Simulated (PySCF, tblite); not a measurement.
# C₈H₇FSe: geometry, infrared bands and NMR shifts

Wanted: the infrared bands and NMR shifts of C₈H₇FSe (`Fc1cccc2c1CC[Se]2`), by calculation.

Programs: tblite 0.8.0 and PySCF 2.14.0, with density-fitted response routines of our own. Each step states its level of theory. These are calculated values for one molecule in the gas phase, unless marked as measured. Atoms count from 0, in the outputs and in this text.

### Step 1. The starting structure

17 atoms, charge 0, multiplicity 1; geometry from: force field or distance geometry start.

Bonds of the start (Å): F0–C1 1.37, C1–C2 1.36, C2–C3 1.39, C3–C4 1.37, C4–C5 1.37, C5–C6 1.37, C6–C7 1.44, C7–C8 1.47, C8–Se9 1.98, C6–C1 1.41, Se9–C5 1.95, C2–H10 1.10, C3–H11 1.08, C4–H12 1.09, C7–H13 1.13, C7–H14 1.11, C8–H15 1.08, C8–H16 1.11.

### Step 2. Relaxing the molecule with GFN2-xTB

The job: settings as JSON, then the geometry in Å.

```
{"job": {"kind": "relax", "xc": "GFN2-xTB", "basis": "xTB"}, "charge": 0, "multiplicity": 1}
F     -0.722400    -2.534000     0.311100
C     -0.938700    -1.196400     0.125300
C     -2.173900    -0.636600     0.184700
C     -2.428200     0.719100    -0.001900
C     -1.338000     1.513000    -0.219600
C     -0.086200     0.954800    -0.277700
C      0.190400    -0.377400    -0.108600
C      1.581100    -0.753500    -0.199700
C      2.550700     0.249300     0.260100
Se     1.641100     1.810200    -0.556600
H     -3.023200    -1.311900     0.368300
H     -3.448500     1.072500     0.060500
H     -1.480800     2.588100    -0.362200
H      1.748600    -1.687500     0.416000
H      1.822300    -1.023100    -1.248600
H      3.561900     0.135800    -0.102600
H      2.536800     0.489700     1.341600
```

Command:

```sh
$ OMP_NUM_THREADS=1 python probes_run.py task.json out
```

This one command runs all jobs of the session in turn.

**Question.** This job is followed by: GFN2-xTB harmonic vibrations, gas phase; GIAO PBE0/pcSseg-1 NMR shielding, non-relativistic, gas phase. What will the session give for the following? strongest single infrared mode (GFN2-xTB); zero-point energy (GFN2-xTB); ¹³C shifts against TMS (PBE0/pcSseg-1); ¹H shifts against TMS (PBE0/pcSseg-1, means over atoms taken as alike); ¹⁹F shifts against CFCl3 (PBE0/pcSseg-1); ⁷⁷Se shifts against Me2Se (PBE0/pcSseg-1).

The runs gave:

```
                                                              quantity                                                     value
                             strongest single infrared mode (GFN2-xTB)                                       856 cm⁻¹, 74 km/mol
                                          zero-point energy (GFN2-xTB)                                             77.7 kcal/mol
                                ¹³C shifts against TMS (PBE0/pcSseg-1)  169.0, 156.4, 134.2, 133.0, 125.9, 117.0, 38.2, 36.8 ppm
¹H shifts against TMS (PBE0/pcSseg-1, means over atoms taken as alike)                          7.38, 7.32, 6.99, 3.50, 3.47 ppm
                              ¹⁹F shifts against CFCl3 (PBE0/pcSseg-1)                                                -118.2 ppm
                             ⁷⁷Se shifts against Me2Se (PBE0/pcSseg-1)                                                   367 ppm
```

In words: Over 51 steps the energy fell by 0.556 eV; of the close pairs, C6–C7 changed most, 1.444 to 1.500 Å. All 45 modes are real, so the xTB geometry is a minimum. The strongest single mode, at 856 cm⁻¹, is spread over many atoms; the largest shares are those of C5, F0. Unscaled tight-binding wavenumbers are off by several per cent, some by more. Its intensities can rank the bands wrongly. At PBE0/pcSseg-1: The largest span, 1096 ppm, is at Se9, where the paramagnetic term is -1605 ppm. NICS(1)zz of -24 ppm above the planar ring from C1 marks a diatropic (aromatic) ring current. Spin-orbit coupling is left out, which matters for shieldings and couplings at and beside the heavy atoms.

Wall time with 17 atoms in the input: PBE0/pcSseg-1 NMR shielding in PySCF, 46 s, on one thread of Arm Neoverse V2. The hosts were shared with other jobs, which can slow a run.
